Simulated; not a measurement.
**64-atom supercell of rocksalt AgCl**

Wanted: energy, pressure and frontier levels of the defect-free cell (PBEsol, HSE06 and r²SCAN).

All numbers are computed with an electronic-structure code (PAW, plane waves).

### Step 1. Starting point

64 atoms (32 Cl, 32 Ag); a = 10.895 Å, b = 10.895 Å, c = 10.895 Å, α = 90.00°, β = 90.00°, γ = 90.00°.

The runs, in order: (2) PBEsol single point at the single k point (¼, ¼, ¼), on 1 × NVIDIA H100 80GB HBM3 with 2 threads of AMD EPYC 7R13; (3) HSE06 single point at the single k point (¼, ¼, ¼), on 1 × NVIDIA H100 80GB HBM3 with 2 threads of AMD EPYC 7R13; (4) r²SCAN single point at the single k point (¼, ¼, ¼), on 1 × NVIDIA H100 80GB HBM3 with 2 threads of AMD EPYC 7R13.

### Step 2. Single point with PBEsol

Input file in.yaml:

```yaml
crystal:
  lattice:
    - [10.895498, 0.000000, 0.000000]
    - [0.000000, 10.895498, 0.000000]
    - [0.000000, 0.000000, 10.895498]
  atoms:
    - { symbol: Cl, position: [0.250000, 0.000000, 0.000000] }
    - { symbol: Cl, position: [0.250000, 0.000000, 0.500000] }
    - { symbol: Cl, position: [0.250000, 0.500000, 0.000000] }
    - { symbol: Cl, position: [0.250000, 0.500000, 0.500000] }
    - { symbol: Cl, position: [0.750000, 0.000000, 0.000000] }
    - { symbol: Cl, position: [0.750000, 0.000000, 0.500000] }
    - { symbol: Cl, position: [0.750000, 0.500000, 0.000000] }
    - { symbol: Cl, position: [0.750000, 0.500000, 0.500000] }
    - { symbol: Cl, position: [0.000000, 0.250000, 0.000000] }
    - { symbol: Cl, position: [0.000000, 0.250000, 0.500000] }
    - { symbol: Cl, position: [0.000000, 0.750000, 0.000000] }
    - { symbol: Cl, position: [0.000000, 0.750000, 0.500000] }
    - { symbol: Cl, position: [0.500000, 0.250000, 0.000000] }
    - { symbol: Cl, position: [0.500000, 0.250000, 0.500000] }
    - { symbol: Cl, position: [0.500000, 0.750000, 0.000000] }
    - { symbol: Cl, position: [0.500000, 0.750000, 0.500000] }
    - { symbol: Cl, position: [0.000000, 0.000000, 0.250000] }
    - { symbol: Cl, position: [0.000000, 0.000000, 0.750000] }
    - { symbol: Cl, position: [0.000000, 0.500000, 0.250000] }
    - { symbol: Cl, position: [0.000000, 0.500000, 0.750000] }
    - { symbol: Cl, position: [0.500000, 0.000000, 0.250000] }
    - { symbol: Cl, position: [0.500000, 0.000000, 0.750000] }
    - { symbol: Cl, position: [0.500000, 0.500000, 0.250000] }
    - { symbol: Cl, position: [0.500000, 0.500000, 0.750000] }
    - { symbol: Cl, position: [0.250000, 0.250000, 0.250000] }
    - { symbol: Cl, position: [0.250000, 0.250000, 0.750000] }
    - { symbol: Cl, position: [0.250000, 0.750000, 0.250000] }
    - { symbol: Cl, position: [0.250000, 0.750000, 0.750000] }
    - { symbol: Cl, position: [0.750000, 0.250000, 0.250000] }
    - { symbol: Cl, position: [0.750000, 0.250000, 0.750000] }
    - { symbol: Cl, position: [0.750000, 0.750000, 0.250000] }
    - { symbol: Cl, position: [0.750000, 0.750000, 0.750000] }
    - { symbol: Ag, position: [0.000000, 0.000000, 0.000000] }
    - { symbol: Ag, position: [0.000000, 0.000000, 0.500000] }
    - { symbol: Ag, position: [0.000000, 0.500000, 0.000000] }
    - { symbol: Ag, position: [0.000000, 0.500000, 0.500000] }
    - { symbol: Ag, position: [0.500000, 0.000000, 0.000000] }
    - { symbol: Ag, position: [0.500000, 0.000000, 0.500000] }
    - { symbol: Ag, position: [0.500000, 0.500000, 0.000000] }
    - { symbol: Ag, position: [0.500000, 0.500000, 0.500000] }
    - { symbol: Ag, position: [0.250000, 0.250000, 0.000000] }
    - { symbol: Ag, position: [0.250000, 0.250000, 0.500000] }
    - { symbol: Ag, position: [0.250000, 0.750000, 0.000000] }
    - { symbol: Ag, position: [0.250000, 0.750000, 0.500000] }
    - { symbol: Ag, position: [0.750000, 0.250000, 0.000000] }
    - { symbol: Ag, position: [0.750000, 0.250000, 0.500000] }
    - { symbol: Ag, position: [0.750000, 0.750000, 0.000000] }
    - { symbol: Ag, position: [0.750000, 0.750000, 0.500000] }
    - { symbol: Ag, position: [0.250000, 0.000000, 0.250000] }
    - { symbol: Ag, position: [0.250000, 0.000000, 0.750000] }
    - { symbol: Ag, position: [0.250000, 0.500000, 0.250000] }
    - { symbol: Ag, position: [0.250000, 0.500000, 0.750000] }
    - { symbol: Ag, position: [0.750000, 0.000000, 0.250000] }
    - { symbol: Ag, position: [0.750000, 0.000000, 0.750000] }
    - { symbol: Ag, position: [0.750000, 0.500000, 0.250000] }
    - { symbol: Ag, position: [0.750000, 0.500000, 0.750000] }
    - { symbol: Ag, position: [0.000000, 0.250000, 0.250000] }
    - { symbol: Ag, position: [0.000000, 0.250000, 0.750000] }
    - { symbol: Ag, position: [0.000000, 0.750000, 0.250000] }
    - { symbol: Ag, position: [0.000000, 0.750000, 0.750000] }
    - { symbol: Ag, position: [0.500000, 0.250000, 0.250000] }
    - { symbol: Ag, position: [0.500000, 0.250000, 0.750000] }
    - { symbol: Ag, position: [0.500000, 0.750000, 0.250000] }
    - { symbol: Ag, position: [0.500000, 0.750000, 0.750000] }
  symmetry: { detect: false }
kpoints:
  mp_grid: { grid: [1, 1, 1], shift: [0.25, 0.25, 0.25] }
hamiltonian:
  xc: pbesol
scf:
  occupations: { method: fermi_dirac, width: 0.01 }
output:
  forces: true
  eigenvalues: true
  stress: true
  populations: true
  eigenstates: { kpoints: [[0.25, 0.25, 0.25]], e_range: [-6.0, 6.0], localisation: true }
```

Command:

```bash
> dft run in.yaml --threads 2 --pin off --max-ram 30400MiB --runs-dir r --events-out ev --progress --plain --backend cuda --devices 0, --max-vram 18GiB
```

The log of the run:

```text
Pseudopotentials: kind: paw
Functional definition: PBEsol
  exchange = pbesol_x
  correlation = pbesol_c
Crystal: 64 atoms, lattice volume = 1293.425 Å³
Basis set: ecut = 420 eV, 25341 PW (Γ), exchange–correlation on 150×150×150 points (8 copies of the dense FFT grid, shifted against one another)
Bands: 500, of which v1, the nominal top of the filled ones, is band 416 counted from 1 (415 counted from 0)
Symmetry: 1 space group operations
k-points: 1
Non-local potential: Cl, projectors of the file, l = 0: 2, l = 1: 2, l = 2: 2
Non-local potential: Ag, projectors of the file, l = 0: 3, l = 1: 2, l = 2: 2, l = 3: 1
PAW form: soft (Blöchl's): semilocal exchange-correlation on the pseudo side does not see the compensation charge
PAW frozen core: Cl, regenerated for the run's functional, and the local potential with it (the file was generated under x = pbe(κ = 0.804, μ = 0.2195149727645171), c = pbe(β = 0.06672455060314922))
PAW frozen core: Ag, regenerated for the run's functional, and the local potential with it (the file was generated under x = pbe(κ = 0.804, μ = 0.2195149727645171), c = pbe(β = 0.06672455060314922))
PAW one-centre angular grid: Cl, 110 points (default); XC on 64 Gauss nodes
PAW one-centre angular grid: Ag, 590 points (default); XC on 64 Gauss nodes
Initial density: superposition of atomic densities (neutral atoms: chi_scale 0, normalization atom), corrected by the library's trained network
Initial wavefunctions: pseudopotential atomic-orbital guess
Functional: x = pbesol(κ = 0.804, μ = 0.12345679012345678), c = pbesol(β = 0.046)
SCF iter   1: F=—  HF=-274682.033781 eV  |F-HF|=—  |Δ(HF+E_count)|=         —  Δρ=8.05e-3  dr2=8.87e-1  ethr=1.77e-3  ⟨swp⟩=6.0  Hψ=1661  notcnv=0  defer=47
preconditioner: auto → Resta (q_TF=auto, 2.535 Å⁻¹)  ε∞=7.2  [insulator: Δε(μ)=1.661 eV  Ē_g=9.962 eV  σ=0.010 eV  W_gap=1.00  n_scr=364 (ndim 8)  ℏωp=24.8 eV  f_vac=0.024  D(μ)=0.00/eV (n_scr^D=0)  ε∞_Penn≈7.2]
SCF iter   2: F=—  HF=-274681.789810 eV  |F-HF|=—  |Δ(HF+E_count)|=   2.44e-1  Δρ=2.82e-3  dr2=1.26e-1  ethr=1.07e-4  ⟨swp⟩=3.0  Hψ=967  notcnv=0  defer=77
SCF iter   3: F=—  HF=-274681.762712 eV  |F-HF|=—  |Δ(HF+E_count)|=   2.71e-2  Δρ=9.24e-4  dr2=1.12e-2  ethr=1.52e-5  ⟨swp⟩=2.0  Hψ=714  notcnv=0  defer=77
SCF iter   4: F=—  HF=-274681.767683 eV  |F-HF|=—  |Δ(HF+E_count)|=   4.97e-3  Δρ=3.11e-4  dr2=1.08e-3  ethr=1.35e-6  ⟨swp⟩=2.0  Hψ=656  notcnv=0  defer=77
SCF iter   5: F=—  HF=-274681.756220 eV  |F-HF|=—  |Δ(HF+E_count)|=   1.15e-2  Δρ=6.06e-5  dr2=4.37e-5  ethr=1.30e-7  ⟨swp⟩=2.0  Hψ=501  notcnv=0  defer=77
SCF iter   6: F=—  HF=-274681.761996 eV  |F-HF|=—  |Δ(HF+E_count)|=   5.78e-3  Δρ=1.03e-5  dr2=1.33e-6  ethr=5.25e-9  ⟨swp⟩=2.0  Hψ=711  notcnv=0  defer=77
SCF iter   7: F=—  HF=-274681.761997 eV  |F-HF|=—  |Δ(HF+E_count)|=   1.62e-6  Δρ=3.67e-6  dr2=1.23e-7  ethr=1.20e-11  ⟨swp⟩=9.0  Hψ=2204  notcnv=0
SCF iter   8: F=-274681.761997 eV  HF=-274681.761997 eV  |F-HF|=1.17e-8  |Δ(HF+E_count)|=   5.24e-9  Δρ=1.55e-6  dr2=2.13e-8  ethr=1.20e-11  ⟨swp⟩=3.0  Hψ=1336  notcnv=0
SCF 1 converged in 8 iterations: F = -274681.761997 eV  dr2 = 2.13e-8
NSCF: frozen V_eff on 1 k-points
SCF converged after 8 iterations
Free energy (F): -274681.761997 eV
Harris-Foulkes:  -274681.761997 eV  (|F-HF|=1.17e-8)
Internal energy: -274681.761997 eV  (E = F + TS)
E sigma→0 (E₀):  -274681.761997 eV
Fermi energy:    9.558437 eV
--- Per-component energies (eV) ---
  E_band       = -10972.982113
  E_kinetic    = 22050.278528
  E_local      = -100072.366564  (includes V_loc(G=0)·N_el)
  E_nonlocal   = 3700.202853
  E_hartree    = 43944.263927
  E_xc         = -9203.909645
  E_vxc        = -11297.801296  (∫ρ·V_xc dr)
  E_paw        = -143354.465149  (= ΣΔE_a)
  E_vpaw       = -13241.821102  (= ΣTr[D̂ρ^β])
  E_aug_tail   = 0.012726  (compensation charges beyond the density's cutoff)
  E_ewald      = -91758.616150
  E_core_change = 12.837477  (= ΣΔE_core)
  E_smearing   = -0.000000  (= −TS)
  E_closure    = 0.000000  (closes the sum)
  Σ components = -274681.761997   (vs F -274681.761997, Δ=0.00e0)
--- Forces (eV/Å), atoms counted from 1 ---
  atom   1  Cl    -0.00000040     0.00000223    -0.00000131
  atom   2  Cl    -0.00000191     0.00000093     0.00000128
  atom   3  Cl     0.00000063    -0.00000222     0.00000093
  atom   4  Cl    -0.00000019    -0.00000091    -0.00000091
  atom   5  Cl     0.00000043    -0.00000288    -0.00000195
  atom   6  Cl     0.00000190    -0.00000095     0.00000196
  atom   7  Cl    -0.00000064     0.00000290     0.00000225
  atom   8  Cl     0.00000022     0.00000094    -0.00000226
  atom   9  Cl     0.00000203    -0.00000093    -0.00000272
  atom  10  Cl     0.00000183    -0.00000111     0.00000271
  atom  11  Cl    -0.00000310     0.00000096    -0.00000049
  atom  12  Cl    -0.00000003     0.00000109     0.00000050
  atom  13  Cl    -0.00000201     0.00000008     0.00000176
  atom  14  Cl    -0.00000181     0.00000065    -0.00000175
  atom  15  Cl     0.00000309    -0.00000011     0.00000108
  atom  16  Cl     0.00000002    -0.00000061    -0.00000110
  atom  17  Cl     0.00000080    -0.00000223    -0.00000028
  atom  18  Cl     0.00000013     0.00000002     0.00000030
  atom  19  Cl    -0.00000024     0.00000223    -0.00000045
  atom  20  Cl     0.00000110    -0.00000001     0.00000042
  atom  21  Cl    -0.00000079     0.00000165    -0.00000180
  atom  22  Cl    -0.00000014     0.00000100     0.00000180
  atom  23  Cl     0.00000023    -0.00000165    -0.00000127
  atom  24  Cl    -0.00000111    -0.00000099     0.00000128
  atom  25  Cl     0.00000254     0.00000062    -0.00000051
  atom  26  Cl    -0.00000192    -0.00000160     0.00000050
  atom  27  Cl    -0.00000131    -0.00000060     0.00000082
  atom  28  Cl    -0.00000293     0.00000162    -0.00000080
  atom  29  Cl    -0.00000254     0.00000165    -0.00000031
  atom  30  Cl     0.00000193    -0.00000258     0.00000032
  atom  31  Cl     0.00000133    -0.00000162    -0.00000228
  atom  32  Cl     0.00000291     0.00000256     0.00000226
  atom  33  Ag     0.00000025     0.00000088     0.00000165
  atom  34  Ag    -0.00000044     0.00000068    -0.00000161
  atom  35  Ag     0.00000014    -0.00000070     0.00000013
  atom  36  Ag    -0.00000043    -0.00000065    -0.00000012
  atom  37  Ag    -0.00000010    -0.00000047     0.00000031
  atom  38  Ag     0.00000055    -0.00000036    -0.00000022
  atom  39  Ag    -0.00000020     0.00000050    -0.00000123
  atom  40  Ag     0.00000050     0.00000055     0.00000124
  atom  41  Ag     0.00000149     0.00000219     0.00000039
  atom  42  Ag     0.00000212     0.00000206    -0.00000034
  atom  43  Ag     0.00000266    -0.00000218     0.00000008
  atom  44  Ag     0.00000332    -0.00000209     0.00000007
  atom  45  Ag    -0.00000154     0.00000221     0.00000036
  atom  46  Ag    -0.00000207     0.00000210    -0.00000027
  atom  47  Ag    -0.00000263    -0.00000221    -0.00000002
  atom  48  Ag    -0.00000321    -0.00000213     0.00000015
  atom  49  Ag     0.00000200    -0.00000048     0.00000204
  atom  50  Ag     0.00000336    -0.00000080    -0.00000215
  atom  51  Ag     0.00000134     0.00000057     0.00000210
  atom  52  Ag     0.00000273     0.00000094    -0.00000202
  atom  53  Ag    -0.00000200     0.00000120     0.00000293
  atom  54  Ag    -0.00000343     0.00000079    -0.00000283
  atom  55  Ag    -0.00000136    -0.00000109     0.00000280
  atom  56  Ag    -0.00000270    -0.00000071    -0.00000276
  atom  57  Ag    -0.00000087     0.00000169     0.00000199
  atom  58  Ag    -0.00000093     0.00000306    -0.00000207
  atom  59  Ag     0.00000081    -0.00000169     0.00000216
  atom  60  Ag     0.00000067    -0.00000324    -0.00000216
  atom  61  Ag     0.00000095     0.00000104     0.00000262
  atom  62  Ag     0.00000110     0.00000256    -0.00000249
  atom  63  Ag    -0.00000068    -0.00000105     0.00000278
  atom  64  Ag    -0.00000055    -0.00000254    -0.00000264
  max |Σ_I F_I| component: 9.28e-7 eV/Å
--- Stress (GPa, compression-positive) ---
       -0.008221      -0.056528      -0.056528
       -0.056528      -0.008221      -0.056528
       -0.056528      -0.056528      -0.008221
  P = ⅓ Tr σ = -0.0082 GPa (-0.082 kbar)
--- Band table (eV) ---
  k-point 0: bands = ["-80.9024", "-80.9024", "-80.9024", "-80.9024", "-80.9024", "-80.9023", "-80.9023", "-80.9023", "-80.9023", "-80.9023", "-80.9023", "-80.9023", "-80.9023", "-80.9023", "-80.9023", "-80.9023", "-80.9023", "-80.9023", "-80.9023", "-80.9023", "-80.9023", "-80.9022", "-80.9022", "-80.9022", "-80.9022", "-80.9022", "-80.9022", "-80.9022", "-80.9022", "-80.9022", "-80.9022", "-80.9022", "-44.4649", "-44.4648", "-44.4648", "-44.4647", "-44.4640", "-44.4640", "-44.4640", "-44.4640", "-44.4640", "-44.4640", "-44.4640", "-44.4639", "-44.4639", "-44.4639", "-44.4639", "-44.4639", "-44.4638", "-44.4638", "-44.4638", "-44.4634", "-44.4634", "-44.4634", "-44.4634", "-44.4634", "-44.4634", "-44.4633", "-44.4633", "-44.4633", "-44.4624", "-44.4624", "-44.4624", "-44.4623", "-44.4623", "-44.4623", "-44.4623", "-44.4623", "-44.4623", "-44.4622", "-44.4622", "-44.4622", "-44.4622", "-44.4620", "-44.4620", "-44.4620", "-44.4620", "-44.4620", "-44.4620", "-44.4620", "-44.4620", "-44.4620", "-44.4617", "-44.4617", "-44.4617", "-44.4614", "-44.4614", "-44.4614", "-44.4614", "-44.4614", "-44.4614", "-44.4614", "-44.4614", "-44.4614", "-44.4613", "-44.4613", "-44.4613", "-44.4612", "-44.4612", "-44.4612", "-44.4612", "-44.4611", "-44.4611", "-44.4611", "-44.4611", "-44.4611", "-44.4611", "-44.4611", "-44.4611", "-44.4608", "-44.4608", "-44.4608", "-44.4607", "-44.4607", "-44.4607", "-44.4605", "-44.4605", "-44.4605", "-44.4603", "-44.4603", "-44.4602", "-44.4602", "-44.4602", "-44.4601", "-44.4601", "-44.4601", "-44.4598", "-44.4598", "-6.5103", "-6.3516", "-6.3516", "-6.3516", "-6.2251", "-6.2251", "-6.2251", "-6.1550", "-6.1550", "-6.1550", "-6.1343", "-6.0814", "-6.0814", "-6.0814", "-6.0814", "-6.0814", "-6.0814", "-6.0482", "-6.0482", "-6.0482", "-6.0415", "-6.0415", "-6.0415", "-6.0203", "-6.0203", "-6.0203", "-6.0098", "-6.0098", "-6.0098", "-6.0098", "-6.0098", "-6.0098", "3.3464", "3.3464", "3.3464", "3.4684", "3.6795", "3.6795", "3.6795", "3.6795", "3.6795", "3.6795", "3.6887", "3.6887", "3.6887", "3.8468", "3.8468", "3.8468", "3.9058", "3.9058", "3.9058", "4.0849", "4.0849", "4.0849", "4.0851", "4.0851", "4.0851", "4.0851", "4.0851", "4.0851", "4.3076", "4.3076", "4.3076", "4.3817", "4.3817", "4.3817", "4.4509", "4.4509", "4.4509", "4.4509", "4.4509", "4.4509", "4.4668", "4.4668", "4.4668", "4.4725", "4.4725", "4.4725", "4.4972", "4.4972", "4.4972", "4.4972", "4.4972", "4.4972", "4.5032", "4.5032", "4.5032", "4.5103", "4.5103", "4.6009", "4.6009", "4.6009", "4.7017", "4.7017", "4.7017", "4.7017", "4.7017", "4.7017", "4.7553", "4.7553", "4.7553", "4.7553", "4.7553", "4.7553", "4.9675", "4.9675", "4.9675", "5.0114", "5.0114", "5.0114", "5.0640", "5.0640", "5.0640", "5.1970", "5.1970", "5.1970", "5.2056", "5.2056", "5.2056", "5.2242", "5.2242", "5.2242", "5.3102", "5.3102", "5.3102", "5.4518", "5.5272", "5.5272", "6.1161", "6.1161", "6.1161", "6.1548", "6.1548", "6.1548", "6.2445", "6.2445", "6.2445", "6.2873", "6.2873", "6.4493", "6.4493", "6.4493", "6.4540", "6.4540", "6.4540", "6.4717", "6.4717", "6.4717", "6.4717", "6.4717", "6.4717", "6.4902", "6.4902", "6.4902", "6.4903", "6.4903", "6.4903", "6.5482", "6.5482", "6.5482", "6.5482", "6.5739", "6.5739", "6.5739", "6.5816", "6.5816", "6.5816", "6.5887", "6.5887", "6.6058", "6.6058", "6.6058", "6.6504", "6.6504", "6.6504", "6.6624", "6.6624", "6.6624", "6.6624", "6.6624", "6.6624", "6.6719", "6.6719", "6.6719", "6.7097", "6.7097", "6.7097", "6.7097", "6.7097", "6.7097", "6.7395", "6.7395", "6.7395", "6.7957", "6.7957", "6.7957", "6.8461", "6.8461", "6.8461", "6.8689", "6.8689", "6.8689", "6.8740", "6.8740", "6.8740", "6.8740", "6.8740", "6.8740", "6.9053", "6.9236", "6.9236", "6.9237", "6.9416", "6.9416", "6.9416", "6.9417", "6.9417", "6.9417", "6.9417", "6.9417", "6.9417", "6.9653", "6.9653", "6.9653", "7.0201", "7.0201", "7.0202", "7.1608", "7.1608", "7.1608", "7.1786", "7.1786", "7.1786", "7.1786", "7.1786", "7.1787", "7.1990", "7.1990", "7.2385", "7.2385", "7.2385", "7.2998", "7.2999", "7.2999", "7.4701", "7.4701", "7.4701", "7.4849", "7.4849", "7.4849", "7.4849", "7.4849", "7.4849", "7.5431", "7.5431", "7.5431", "7.7391", "7.7391", "7.7391", "7.7585", "7.7585", "7.7585", "7.7585", "7.7585", "7.7585", "7.8506", "7.8506", "7.8506", "8.4989", "8.4989", "8.4989", "8.5017", "8.5017", "8.5017", "8.5017", "8.5017", "8.5017", "8.5309", "8.5309", "8.5309", "8.6066", "8.6066", "8.6066", "8.6701", "8.6701", "8.6701", "8.6826", "8.6826", "10.4238", "11.5847", "11.5847", "11.5847", "11.8821", "11.8821", "11.8821", "12.4825", "12.4825", "12.4825", "12.6485", "12.6485", "12.6485", "12.6671", "12.8320", "12.8320", "12.8320", "12.8320", "12.8320", "12.8320", "13.3708", "13.3708", "13.3708", "13.4804", "13.4804", "13.4804", "13.4804", "13.4804", "13.4804", "13.5757", "13.5757", "13.5757", "14.6779", "14.6779", "14.6779", "14.7922", "14.7922", "14.7922", "14.8179", "14.8179", "14.8179", "14.8179", "14.8179", "14.8179", "15.7241", "15.7895", "15.7895", "15.7895", "15.8430", "15.8430", "15.8430", "15.8430", "15.8430", "15.8430", "15.9111", "15.9111", "15.9111", "16.5061", "16.5061", "16.5061", "16.6666", "16.6666", "16.6666", "16.6666", "16.6666", "16.6666", "16.7189", "16.7189", "16.7189", "16.7235", "16.7235", "16.7419", "16.7419", "16.7419", "16.7789", "16.7789", "16.7789", "16.7789", "16.7789", "16.7789", "16.7933", "16.7933", "16.7933", "16.8366"]
--- Löwdin populations: 64 sites ---
  site symbol       q [e]
     0     Cl      7.4630
     1     Cl      7.4630
     2     Cl      7.4630
     3     Cl      7.4630
     4     Cl      7.4630
     5     Cl      7.4630
     6     Cl      7.4630
     7     Cl      7.4630
     8     Cl      7.4630
     9     Cl      7.4630
    10     Cl      7.4630
    11     Cl      7.4630
    12     Cl      7.4630
    13     Cl      7.4630
    14     Cl      7.4630
    15     Cl      7.4630
    16     Cl      7.4630
    17     Cl      7.4630
    18     Cl      7.4630
    19     Cl      7.4630
    20     Cl      7.4630
    21     Cl      7.4630
    22     Cl      7.4630
    23     Cl      7.4630
    24     Cl      7.4630
    25     Cl      7.4630
    26     Cl      7.4630
    27     Cl      7.4630
    28     Cl      7.4630
    29     Cl      7.4630
    30     Cl      7.4630
    31     Cl      7.4630
    32     Ag     18.4401
    33     Ag     18.4401
    34     Ag     18.4401
    35     Ag     18.4401
    36     Ag     18.4401
    37     Ag     18.4401
    38     Ag     18.4401
    39     Ag     18.4401
    40     Ag     18.4401
    41     Ag     18.4401
    42     Ag     18.4401
    43     Ag     18.4401
    44     Ag     18.4401
    45     Ag     18.4401
    46     Ag     18.4401
    47     Ag     18.4401
    48     Ag     18.4401
    49     Ag     18.4401
    50     Ag     18.4401
    51     Ag     18.4401
    52     Ag     18.4401
    53     Ag     18.4401
    54     Ag     18.4401
    55     Ag     18.4401
    56     Ag     18.4401
    57     Ag     18.4401
    58     Ag     18.4401
    59     Ag     18.4401
    60     Ag     18.4401
    61     Ag     18.4401
    62     Ag     18.4401
    63     Ag     18.4401
  spilling = 0.003725 (of n_electrons = 832.000000)
```

Run time: 42 s. Hardware: 1 × NVIDIA H100 80GB HBM3 with 2 threads of AMD EPYC 7R13, shared host; peak host memory 2.3 GiB.

At the single k point (¼, ¼, ¼) the filled levels end at 8.683 eV and the empty ones begin at 10.424 eV, a spacing of 1.74 eV.

The states next to the gap (eigenstates.tsv), from the top filled level:

```
level (eV)  spin  filling  atoms sharing it  main element  its share  largest atom
     -0.08  both     2.00              48.3            Ag       0.56             –
     -0.08  both     2.00              51.0            Ag       0.56             –
     -0.01  both     2.00              55.1            Ag       0.53             –
     -0.01  both     2.00              56.6            Ag       0.53             –
     -0.01  both     2.00              58.6            Ag       0.53             –
      0.00  both     2.00              63.7            Ag       0.54             –
      0.00  both     2.00              63.7            Ag       0.54             –
      1.74  both     0.00              63.5            Ag       0.54             –
```

(Continued in part 2 of 3.)
